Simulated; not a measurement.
**Ba2ZrS4: properties at the relaxed cell**

Aim: for Ba2ZrS4, relax it again with other functionals.

Program: an electronic-structure code. Level of theory: DFT PBE, scalar-relativistic, plane waves, PAW. These are calculated values, not measurements.

## Step 1: The system as given

It takes space group I4/mmm (No. 139, tetragonal). Conventional cell: a = 4.993 Å, b = 4.993 Å, c = 15.805 Å, α = 90.00°, β = 90.00°, γ = 90.00°. Ba (site symmetry 4mm) has 5 S at 3.08 to 3.35 Å as nearest neighbours. Zr (site symmetry 4/mmm) has 6 S at 2.50 to 2.58 Å as nearest neighbours. Around S (site symmetry mmm) lie 2 Zr at 2.50 Å and 4 Ba at 3.35 Å. S (site symmetry 4mm) has 1 Zr at 2.58 Å and 1 Ba at 3.08 Å as nearest neighbours.

Structure file:

```cif
data_structure
_symmetry_space_group_name_H-M 'I4/mmm'
_symmetry_Int_Tables_number 139
_cell_length_a 4.9933
_cell_length_b 4.9933
_cell_length_c 15.8050
_cell_angle_alpha 90.000
_cell_angle_beta 90.000
_cell_angle_gamma 90.000
_cell_volume 394.06
loop_
_atom_site_label
_atom_site_type_symbol
_atom_site_symmetry_multiplicity
_atom_site_Wyckoff_symbol
_atom_site_fract_x
_atom_site_fract_y
_atom_site_fract_z
_atom_site_occupancy
Ba1 Ba 4 e 0.50000 0.50000 0.14166 1
Zr1 Zr 2 a 0.00000 0.00000 0.00000 1
S1 S 4 c 0.00000 0.50000 0.00000 1
S2 S 4 e 0.50000 0.50000 0.33649 1
```

This cell was relaxed beforehand with the same method: volume 28.15 Å³/atom, gap on the mesh 0.61 eV.

## Step 2: Relaxing with PBEsol

Input file input.yaml:

```yaml
crystal:
  lattice:
    - [-2.4966355328, 2.4966355328, 7.9025057008]
    - [2.4966355328, -2.4966355328, 7.9025057008]
    - [2.4966355328, 2.4966355328, -7.9025057008]
  atoms:
    - { symbol: Ba, position: [0.6416596375, 0.6416596375, 0.0] }
    - { symbol: Ba, position: [0.3583403625, 0.3583403625, 0.0] }
    - { symbol: Zr, position: [0.0, 0.0, 0.0] }
    - { symbol: S, position: [0.5, 0.0, 0.5] }
    - { symbol: S, position: [0.0, 0.5, 0.5] }
    - { symbol: S, position: [0.8364917381, 0.8364917381, 0.0] }
    - { symbol: S, position: [0.1635082619, 0.1635082619, 0.0] }
basis:
  ecutwfc: 420
kpoints:
  mp_grid: { grid: [10, 10, 10] }
hamiltonian:
  xc: pbesol
scf:
  occupations: { method: gaussian, width: 0.02 }
output:
  forces: true
  stress: true
  eigenvalues: true
relax:
  adjacent_minimum: "off"
  f_tol: 0.005
  max_steps: 50
  cell: { stress_tol: 0.05 }
```

On the command line:

```sh
> dft run input.yaml --threads 4 --pin off --max-ram 10240MiB --backend cpu --events-out ev --progress --plain --runs-dir out
```

Standard output:

```text
Warning: RAYON_NUM_THREADS=4 ignored (pool sized by the plan → 4); use --threads N
basis.fft_grid_basis auto: the FFT boxes are laid along the combinations [[1, 0, 1], [0, 1, 1], [0, 0, 1]] of the cell's own vectors, 4.993, 4.993 and 8.655 Å long. The dense box has 36×36×60 points. Along the cell's own vectors, as sized, it would have 60×60×60, 2.78 times as many. Of the 16 symmetry operations that the crystal satisfies within crystal.symmetry.tolerance (time reversal apart; of a slab, those that keep its plane) the dense box along the cell's own vectors carries 16, and the one as laid loses 12 of those. basis.fft_grid_basis: typed keeps the cell's own vectors: state it where this run's energies or levels are differenced outside the engine with another run's, or held beside a run that keeps those vectors.
Engine: dft, x86_64-unknown-linux-gnu
Pseudopotentials: kind: paw
Pseudopotential: Ba, paw, valence charge 10, recommended cutoff 420 eV (normal), Ba.paw
Pseudopotential: Zr, paw, valence charge 12, recommended cutoff 420 eV (normal), Zr.paw
Pseudopotential: S, paw, valence charge 6, recommended cutoff 420 eV (normal), S.paw
Functional definition: PBEsol
  exchange = pbesol_x
  correlation = pbesol_c
Crystal: 7 atoms, lattice volume = 197.031 Å³
Basis set: ecut = 420 eV, 3879 PW (Γ), FFT grids on a1+a3, a2+a3, a3, exchange–correlation on 72×72×120 points (8 copies of the dense FFT grid, shifted against one another)
Bands: 35, of which v1, the nominal top of the filled ones, is band 28 counted from 1 (27 counted from 0)
Symmetry: 16 space group operations
Space group: I4/mmm (ITA 139), of the structure as read, at distance tolerance 5.8e-5 Å
k-points: 102 of 1000
Non-local potential: Ba, projectors of the file, l = 0: 3, l = 1: 2, l = 2: 2, l = 3: 2
Non-local potential: Zr, projectors of the file, l = 0: 3, l = 1: 2, l = 2: 2, l = 3: 2
Non-local potential: S, projectors of the file, l = 0: 2, l = 1: 2, l = 2: 2
PAW form: soft (Blöchl's): semilocal exchange-correlation on the pseudo side does not see the compensation charge
PAW frozen core: Ba, regenerated for the run's functional, and the local potential with it (the file was generated under x = pbe(κ = 0.804, μ = 0.2195149727645171), c = pbe(β = 0.06672455060314922))
PAW frozen core: Zr, regenerated for the run's functional, and the local potential with it (the file was generated under x = pbe(κ = 0.804, μ = 0.2195149727645171), c = pbe(β = 0.06672455060314922))
PAW frozen core: S, regenerated for the run's functional, and the local potential with it (the file was generated under x = pbe(κ = 0.804, μ = 0.2195149727645171), c = pbe(β = 0.06672455060314922))
PAW one-centre angular grid: Ba, 194 points (default); XC on 64 Gauss nodes
PAW one-centre angular grid: Zr, 590 points (default); XC on 64 Gauss nodes
PAW one-centre angular grid: S, 110 points (default); XC on 64 Gauss nodes
Initial density: superposition of atomic densities (neutral atoms: chi_scale 0, normalization atom), corrected by the library's trained network
Initial wavefunctions: pseudopotential atomic-orbital guess
Functional: x = pbesol(κ = 0.804, μ = 0.12345679012345678), c = pbesol(β = 0.046)
SCF iter   1: F=—  HF=-19407.201307 eV  |F-HF|=—  |Δ(HF+E_count)|=         —  Δρ=4.19e-3  dr2=6.23e-2  ethr=1.77e-3  ⟨swp⟩=10.3  Hψ=20276  notcnv=0
preconditioner: auto → Resta (q_TF=auto, 2.212 Å⁻¹)  ε∞=4.3  [insulator: Δε(μ)=0.457 eV  Ē_g=9.712 eV  σ=0.020 eV  W_gap=1.00  n_scr=32 (ndim 8)  ℏωp=17.5 eV  f_vac=0.020  D(μ)=0.00/eV (n_scr^D=0)  ε∞_Penn≈4.3]
SCF iter   2: F=—  HF=-19407.187245 eV  |F-HF|=—  |Δ(HF+E_count)|=   1.41e-2  Δρ=1.52e-3  dr2=8.65e-3  ethr=1.11e-4  ⟨swp⟩=2.6  Hψ=6183  notcnv=0  defer=238
SCF iter   3: F=—  HF=-19407.185890 eV  |F-HF|=—  |Δ(HF+E_count)|=   1.36e-3  Δρ=6.28e-4  dr2=9.61e-4  ethr=1.55e-5  ⟨swp⟩=2.3  Hψ=5060  notcnv=0  defer=238
SCF iter   4: F=—  HF=-19407.185954 eV  |F-HF|=—  |Δ(HF+E_count)|=   6.40e-5  Δρ=2.16e-4  dr2=8.97e-5  ethr=1.72e-6  ⟨swp⟩=2.0  Hψ=5926  notcnv=0  defer=238
SCF iter   5: F=—  HF=-19407.186181 eV  |F-HF|=—  |Δ(HF+E_count)|=   2.27e-4  Δρ=3.69e-5  dr2=5.73e-6  ethr=1.60e-7  ⟨swp⟩=2.4  Hψ=5326  notcnv=0  defer=238
SCF iter   6: F=—  HF=-19407.186185 eV  |F-HF|=—  |Δ(HF+E_count)|=   4.43e-6  Δρ=1.64e-5  dr2=1.11e-6  ethr=1.02e-8  ⟨swp⟩=2.0  Hψ=4851  notcnv=0  defer=238
SCF iter   7: F=-19407.186186 eV  HF=-19407.186186 eV  |F-HF|=3.50e-8  |Δ(HF+E_count)|=   5.61e-7  Δρ=5.11e-6  dr2=9.63e-8  ethr=1.79e-10  ⟨swp⟩=10.0  Hψ=19752  notcnv=0
SCF 1 converged in 7 iterations: F = -19407.186186 eV  dr2 = 9.63e-8
relax step   1: F+E_penalty+E_count = -19407.18618580 eV  Δ(F+E_penalty+E_count) = +0.000e0 eV  max|allowed force component| = 1.154e-1 eV/Å  Δτ_max = 0.0000 Å  P = -2.461 GPa  Ω = 197.031 Å³  (7 SCF iters, dr2 threshold 1.00e-7 eV, accepted)
Crystal: 7 atoms, lattice volume = 186.087 Å³
Basis set: ecut = 420 eV, 3637 PW (Γ), FFT grids on a1+a3, a2+a3, a3, exchange–correlation on 72×72×120 points (8 copies of the dense FFT grid, shifted against one another)
Initial density: handed on by an earlier stage of this run
Initial wavefunctions: those handed on with the density
iter 1 solved again at ethr=2.46e-5 eV; its pass at ethr=3.10e-3 eV (dr2=1.38e-2 eV) is discarded
SCF iter   1: F=—  HF=-19407.245917 eV  |F-HF|=—  |Δ(HF+E_count)|=         —  Δρ=2.18e-3  dr2=1.60e-2  ethr=2.46e-5  ⟨swp⟩=2.6  Hψ=23088  notcnv=0
preconditioner: auto → Resta (q_TF=auto, 2.233 Å⁻¹)  ε∞=4.3  [insulator: Δε(μ)=0.359 eV  Ē_g=9.867 eV  σ=0.020 eV  W_gap=1.00  n_scr=32 (ndim 8)  ℏωp=18.1 eV  f_vac=0.007  D(μ)=0.00/eV (n_scr^D=0)  ε∞_Penn≈4.3]
SCF iter   2: F=—  HF=-19407.242493 eV  |F-HF|=—  |Δ(HF+E_count)|=   3.42e-3  Δρ=1.06e-3  dr2=2.71e-3  ethr=2.46e-5  ⟨swp⟩=3.0  Hψ=5495  notcnv=0
SCF iter   3: F=—  HF=-19407.242015 eV  |F-HF|=—  |Δ(HF+E_count)|=   4.77e-4  Δρ=4.41e-4  dr2=5.60e-4  ethr=4.84e-6  ⟨swp⟩=2.5  Hψ=5884  notcnv=0
SCF iter   4: F=—  HF=-19407.242176 eV  |F-HF|=—  |Δ(HF+E_count)|=   1.60e-4  Δρ=9.86e-5  dr2=2.74e-5  ethr=1.00e-6  ⟨swp⟩=2.1  Hψ=5366  notcnv=0
SCF iter   5: F=—  HF=-19407.242195 eV  |F-HF|=—  |Δ(HF+E_count)|=   1.89e-5  Δρ=3.19e-5  dr2=3.47e-6  ethr=4.89e-8  ⟨swp⟩=2.0  Hψ=5854  notcnv=0
SCF iter   6: F=-19407.242196 eV  HF=-19407.242196 eV  |F-HF|=2.01e-7  |Δ(HF+E_count)|=   1.15e-6  Δρ=1.01e-5  dr2=3.50e-7  ethr=1.25e-9  ⟨swp⟩=7.6  Hψ=18480  notcnv=0
SCF 2 converged in 6 iterations: F = -19407.242196 eV  dr2 = 3.50e-7
relax step   2: F+E_penalty+E_count = -19407.24219585 eV  Δ(F+E_penalty+E_count) = -5.601e-2 eV  max|allowed force component| = 2.245e-2 eV/Å  Δτ_max = 0.0169 Å  P = +0.983 GPa  Ω = 186.087 Å³  energy of the carried Pulay correction = +4.872e-4 eV  (6 SCF iters, dr2 threshold 7.00e-7 eV, accepted)
Crystal: 7 atoms, lattice volume = 189.127 Å³
Basis set: ecut = 420 eV, 3727 PW (Γ), FFT grids on a1+a3, a2+a3, a3, exchange–correlation on 72×72×120 points (8 copies of the dense FFT grid, shifted against one another)
iter 1 solved again at ethr=2.11e-6 eV; its pass at ethr=3.10e-3 eV (dr2=1.18e-3 eV) is discarded
SCF iter   1: F=—  HF=-19407.250635 eV  |F-HF|=—  |Δ(HF+E_count)|=         —  Δρ=6.19e-4  dr2=1.16e-3  ethr=2.11e-6  ⟨swp⟩=2.2  Hψ=19698  notcnv=0
preconditioner: auto → Resta (q_TF=auto, 2.227 Å⁻¹)  ε∞=4.3  [insulator: Δε(μ)=0.483 eV  Ē_g=9.852 eV  σ=0.020 eV  W_gap=1.00  n_scr=32 (ndim 8)  ℏωp=17.9 eV  f_vac=0.014  D(μ)=0.00/eV (n_scr^D=0)  ε∞_Penn≈4.3]
SCF iter   2: F=—  HF=-19407.250376 eV  |F-HF|=—  |Δ(HF+E_count)|=   2.59e-4  Δρ=3.17e-4  dr2=2.61e-4  ethr=2.06e-6  ⟨swp⟩=2.6  Hψ=5496  notcnv=0
SCF iter   3: F=—  HF=-19407.250490 eV  |F-HF|=—  |Δ(HF+E_count)|=   1.14e-4  Δρ=1.17e-4  dr2=4.46e-5  ethr=4.65e-7  ⟨swp⟩=2.7  Hψ=6027  notcnv=0
SCF iter   4: F=—  HF=-19407.250490 eV  |F-HF|=—  |Δ(HF+E_count)|=   5.10e-7  Δρ=3.23e-5  dr2=2.69e-6  ethr=7.96e-8  ⟨swp⟩=2.7  Hψ=6529  notcnv=0
SCF iter   5: F=-19407.250492 eV  HF=-19407.250492 eV  |F-HF|=1.02e-7  |Δ(HF+E_count)|=   1.90e-6  Δρ=6.80e-6  dr2=2.19e-7  ethr=1.25e-9  ⟨swp⟩=7.1  Hψ=16457  notcnv=0
SCF 3 converged in 5 iterations: F = -19407.250492 eV  dr2 = 2.19e-7
relax step   3: F+E_penalty+E_count = -19407.25049227 eV  Δ(F+E_penalty+E_count) = -8.296e-3 eV  max|allowed force component| = 4.676e-3 eV/Å  Δτ_max = 0.0060 Å  P = -0.069 GPa  Ω = 189.127 Å³  energy of the carried Pulay correction = +3.490e-4 eV  (5 SCF iters, dr2 threshold 7.00e-7 eV, accepted)
Crystal: 7 atoms, lattice volume = 188.932 Å³
iter 1 solved again at ethr=1.72e-8 eV; its pass at ethr=3.10e-3 eV (dr2=9.66e-6 eV) is discarded
SCF iter   1: F=—  HF=-19407.250516 eV  |F-HF|=—  |Δ(HF+E_count)|=         —  Δρ=4.98e-5  dr2=1.00e-5  ethr=1.72e-8  ⟨swp⟩=2.1  Hψ=18599  notcnv=0
preconditioner: auto → Resta (q_TF=auto, 2.228 Å⁻¹)  ε∞=4.3  [insulator: Δε(μ)=0.463 eV  Ē_g=9.849 eV  σ=0.020 eV  W_gap=1.00  n_scr=32 (ndim 8)  ℏωp=17.9 eV  f_vac=0.013  D(μ)=0.00/eV (n_scr^D=0)  ε∞_Penn≈4.3]
SCF iter   2: F=—  HF=-19407.250546 eV  |F-HF|=—  |Δ(HF+E_count)|=   2.99e-5  Δρ=2.44e-5  dr2=2.03e-6  ethr=1.72e-8  ⟨swp⟩=2.7  Hψ=5824  notcnv=0
SCF iter   3: F=—  HF=-19407.250545 eV  |F-HF|=—  |Δ(HF+E_count)|=   6.01e-7  Δρ=6.04e-6  dr2=1.07e-7  ethr=3.63e-9  ⟨swp⟩=2.1  Hψ=5637  notcnv=0
SCF iter   4: F=-19407.250545 eV  HF=-19407.250545 eV  |F-HF|=4.43e-9  |Δ(HF+E_count)|=   9.67e-9  Δρ=2.27e-6  dr2=1.57e-8  ethr=3.02e-11  ⟨swp⟩=5.6  Hψ=15204  notcnv=0
SCF 4 converged in 4 iterations: F = -19407.250545 eV  dr2 = 1.57e-8
relax step   4: F+E_penalty+E_count = -19407.25054506 eV  Δ(F+E_penalty+E_count) = -5.279e-5 eV  max|allowed force component| = 1.732e-3 eV/Å  Δτ_max = 0.0008 Å  P = -0.001 GPa  Ω = 188.932 Å³  energy of the carried Pulay correction = +3.578e-4 eV  (4 SCF iters, dr2 threshold 1.69e-8 eV, accepted)
Initial wavefunctions: pseudopotential atomic-orbital guess (no wavefunctions were taken with the density)
iter 1 solved again at ethr=7.16e-7 eV; its pass at ethr=3.10e-3 eV (dr2=4.01e-4 eV) is discarded
SCF iter   1: F=—  HF=-19407.250042 eV  |F-HF|=—  |Δ(HF+E_count)|=         —  Δρ=1.93e-5  dr2=9.34e-8  ethr=7.16e-7  ⟨swp⟩=3.0  Hψ=30458  notcnv=0
eigensolver tolerance schedule: the retry pair's looser diagonalisation over-reported the residual by 4290.13 of it (diagonalisation noise at 110.48 of the residual, at the tolerance the schedule requests for it); recorded, not acted on — ethr = c·dr2/N_el stays at c = 1.0e-1
preconditioner: auto → Resta (q_TF=auto, 2.228 Å⁻¹)  ε∞=4.3  [insulator: Δε(μ)=0.463 eV  Ē_g=9.850 eV  σ=0.020 eV  W_gap=1.00  n_scr=32 (ndim 8)  ℏωp=17.9 eV  f_vac=0.013  D(μ)=0.00/eV (n_scr^D=0)  ε∞_Penn≈4.3]
SCF iter   2: F=—  HF=-19407.250207 eV  |F-HF|=—  |Δ(HF+E_count)|=   1.64e-4  Δρ=1.01e-5  dr2=2.30e-8  ethr=1.67e-10  ⟨swp⟩=3.0  Hψ=7143  notcnv=0
SCF iter   3: F=—  HF=-19407.250207 eV  |F-HF|=—  |Δ(HF+E_count)|=   6.53e-8  Δρ=1.36e-6  dr2=3.74e-9  ethr=4.12e-11  ⟨swp⟩=2.0  Hψ=6149  notcnv=0
SCF iter   4: F=—  HF=-19407.250207 eV  |F-HF|=—  |Δ(HF+E_count)|=  1.89e-10  Δρ=3.22e-7  dr2=2.04e-10  ethr=6.67e-12  ⟨swp⟩=2.0  Hψ=4580  notcnv=0
SCF iter   5: F=-19407.250207 eV  HF=-19407.250207 eV  |F-HF|=1.09e-11  |Δ(HF+E_count)|=  7.64e-11  Δρ=9.44e-8  dr2=2.48e-11  ethr=1.00e-12  ⟨swp⟩=5.7  Hψ=14051  notcnv=0
SCF 5 converged in 5 iterations: F = -19407.250207 eV  dr2 = 2.48e-11
relax step   5: F+E_penalty+E_count = -19407.25020688 eV  Δ(F+E_penalty+E_count) = +3.382e-4 eV  max|allowed force component| = 1.791e-3 eV/Å  Δτ_max = 0.0000 Å  P = -0.001 GPa  Ω = 188.932 Å³  stress off target by 1.45e-3 GPa  SCF on the basis re-selected at this cell (its energy is not comparable with the rows above)  (5 SCF iters)
basis re-selected at this cell: Δ(F+E_penalty+E_count) = +3.382e-4 eV, ΔP = -0.001 GPa vs the last step (what re-selecting the basis moved, of the pressure what is left beyond the Pulay correction that the steps carried, after the strain that the cell walked since its last selection, with what the two solves' SCF thresholds leave and, on support functions, any second-order correction that the steps lacked; it is no measure of the basis error at this ecutwfc). This SCF's stress stands 1.45e-3 GPa from its target on what of the cell is left free (relax.cell.stress_tol is 5.00e-2 GPa) and its largest allowed force component is 1.79e-3 eV/Å (relax.f_tol is 5.00e-3 eV/Å): within both
SCF converged after 5 iterations
Free energy (F): -19407.250207 eV
Harris-Foulkes:  -19407.250207 eV  (|F-HF|=1.09e-11)
Internal energy: -19407.250207 eV  (E = F + TS)
E sigma→0 (E₀):  -19407.250207 eV
Fermi energy:    7.248100 eV
--- Per-component energies (eV) ---
  E_band       = -246.231725
  E_kinetic    = 1101.902384
  E_local      = -2273.247353  (includes V_loc(G=0)·N_el)
  E_nonlocal   = 309.390123
  E_hartree    = 803.371295
  E_xc         = -883.099607
  E_vxc        = -816.741268  (∫ρ·V_xc dr)
  E_paw        = -15516.887227  (= ΣΔE_a)
  E_vpaw       = -174.278247  (= ΣTr[D̂ρ^β])
  E_aug_tail   = 0.000024  (compensation charges beyond the density's cutoff)
  E_ewald      = -2949.396230
  E_core_change = 0.716384  (= ΣΔE_core)
  E_smearing   = -0.000000  (= −TS)
  E_closure    = 0.000000  (closes the sum)
  Σ components = -19407.250207   (vs F -19407.250207, Δ=0.00e0)
--- Forces (eV/Å), atoms counted from 1 ---
  atom   1  Ba    -0.00000000     0.00000000    -0.00177747
  atom   2  Ba     0.00000000     0.00000000     0.00177747
  atom   3  Zr     0.00000000     0.00000000     0.00000000
  atom   4  S      0.00000000     0.00000000     0.00000000
  atom   5  S      0.00000000    -0.00000000    -0.00000000
  atom   6  S      0.00000000     0.00000000    -0.00179086
  atom   7  S      0.00000000     0.00000000     0.00179086
  max |Σ_I F_I| component: 3.90e-18 eV/Å
--- Stress (GPa, compression-positive) ---
       -0.001454      -0.000000       0.000000
       -0.000000      -0.001454      -0.000000
        0.000000       0.000000      -0.000609
  P = ⅓ Tr σ = -0.0012 GPa (-0.012 kbar)
--- Band table (eV; the first three rows and the last of 102) ---
  k-point 0: bands = ["-41.5126", "-19.7027", "-19.7027", "-19.5395", "-19.4948", "-19.4549", "-5.9571", "-4.8150", "-4.7205", "-4.6746", "-4.6746", "-4.6603", "-4.6603", "-4.6132", "-3.3408", "-3.2262", "4.1342", "4.1342", "4.3367", "4.5059", "5.2200", "5.6355", "5.6355", "6.0360", "6.0360", "6.8676", "6.8676", "6.9053", "7.4798", "8.5475", "8.5475", "9.8953", "9.9713", "10.4781", "10.7871"]
  k-point 1: bands = ["-41.5125", "-19.7070", "-19.7055", "-19.5367", "-19.4916", "-19.4573", "-5.8915", "-4.9588", "-4.8808", "-4.8487", "-4.6888", "-4.6480", "-4.4010", "-4.3937", "-3.2842", "-3.2352", "3.8701", "4.1375", "4.1969", "4.5982", "4.9163", "5.4951", "5.6590", "5.9271", "5.9383", "6.4831", "6.7032", "6.9013", "8.0232", "8.5573", "8.7261", "10.2257", "10.3423", "10.7452", "11.0649"]
  k-point 2: bands = ["-41.5123", "-19.7164", "-19.7126", "-19.5301", "-19.4852", "-19.4627", "-5.7164", "-5.1308", "-5.0184", "-4.9663", "-4.7258", "-4.6326", "-4.1673", "-4.1432", "-3.2770", "-3.1939", "3.3984", "3.9763", "4.0159", "4.5239", "4.5667", "4.7289", "5.7157", "5.8381", "5.9307", "6.1875", "6.4865", "6.8655", "8.8221", "8.8648", "9.1905", "10.7875", "11.2072", "11.2953", "11.6217"]
  k-point 101: bands = ["-41.5126", "-19.7027", "-19.7027", "-19.5445", "-19.4834", "-19.4614", "-6.0003", "-5.0089", "-4.7130", "-4.7130", "-4.6208", "-4.6208", "-4.6133", "-4.1570", "-3.5978", "-3.3601", "4.1619", "4.1619", "4.6182", "4.8424", "5.2493", "5.7509", "5.7509", "5.7671", "5.7671", "6.0901", "6.7430", "6.7430", "7.4870", "9.2225", "9.2225", "9.5059", "10.4519", "10.5086", "11.0422"]
--- Relaxed structure (4 steps of the walk, 4 accepted, 1 SCFs on fresh bases) ---
  F+E_penalty+E_count = -19407.25020688 eV   max|allowed force component| = 1.791e-3 eV/Å   (the final SCF, on the basis selected at the relaxed cell)
  cell:  # Å, volume = 188.9321 Å³
    - [-2.462996585405025, 2.462996585405025, 7.786068496409087]
    - [2.462996585405025, -2.462996585405025, 7.786068496409087]
    - [2.462996585405025, 2.462996585405025, -7.786068496409087]
  atoms:
    - { symbol: Ba, position: [0.6410295559996738, 0.6410295559996738, 1.0905719364246683e-36] }
    - { symbol: Ba, position: [0.3589704440003264, 0.3589704440003264, 1.0265180233698226e-36] }
    - { symbol: Zr, position: [-3.233935543145841e-20, -3.233935543145841e-20, 1.2053283302950257e-36] }
    - { symbol: S, position: [0.5, -3.233935543145839e-20, 0.5] }
    - { symbol: S, position: [-3.2339355431458404e-20, 0.5, 0.5] }
    - { symbol: S, position: [0.8357992556436012, 0.8357992556436012, -2.588707062214424e-36] }
    - { symbol: S, position: [0.16420074435639892, 0.16420074435639892, -8.25148252866262e-36] }
```

It took 73 s on 4 threads of Intel Xeon at 2.70GHz, shared host; peak memory 0.97 GiB.

The steps of the relaxation:

| step | E - E(step 1) (eV/cell) | largest force component (eV/Å) | pressure (GPa) | volume (Å³) |
| --- | --- | --- | --- | --- |
| 1 | 0.0000 | 0.1154 | -2.46 | 197.03 |
| 2 | -0.0560 | 0.0225 | 0.98 | 186.09 |
| 3 | -0.0643 | 0.0047 | -0.07 | 189.13 |
| 4 | -0.0644 | 0.0017 | 0.00 | 188.93 |
| 5 | -0.0640 | 0.0018 | 0.00 | 188.93 |

Step 1 is the start. Step 5 repeats the geometry before it on a plane-wave basis chosen anew for that cell, so its energy need not be comparable with the rows above.

Lengths and angles in the start's conventional setting:

|  | before | after | change |
| --- | --- | --- | --- |
| a (Å) | 4.993 | 4.926 | -1.3 % |
| b (Å) | 4.993 | 4.926 | -1.3 % |
| c (Å) | 15.805 | 15.572 | -1.5 % |
| volume (Å³/atom) | 28.15 | 26.99 | -4.1 % |
| shortest distance (Å) | 2.497 | 2.463 | -1.3 % |
| space group (0.01 Å) | I4/mmm | I4/mmm | same |

Forces and stress were held to the start's 16 operations: a distortion of lower symmetry was not tested.

[end of part 1 of 4]
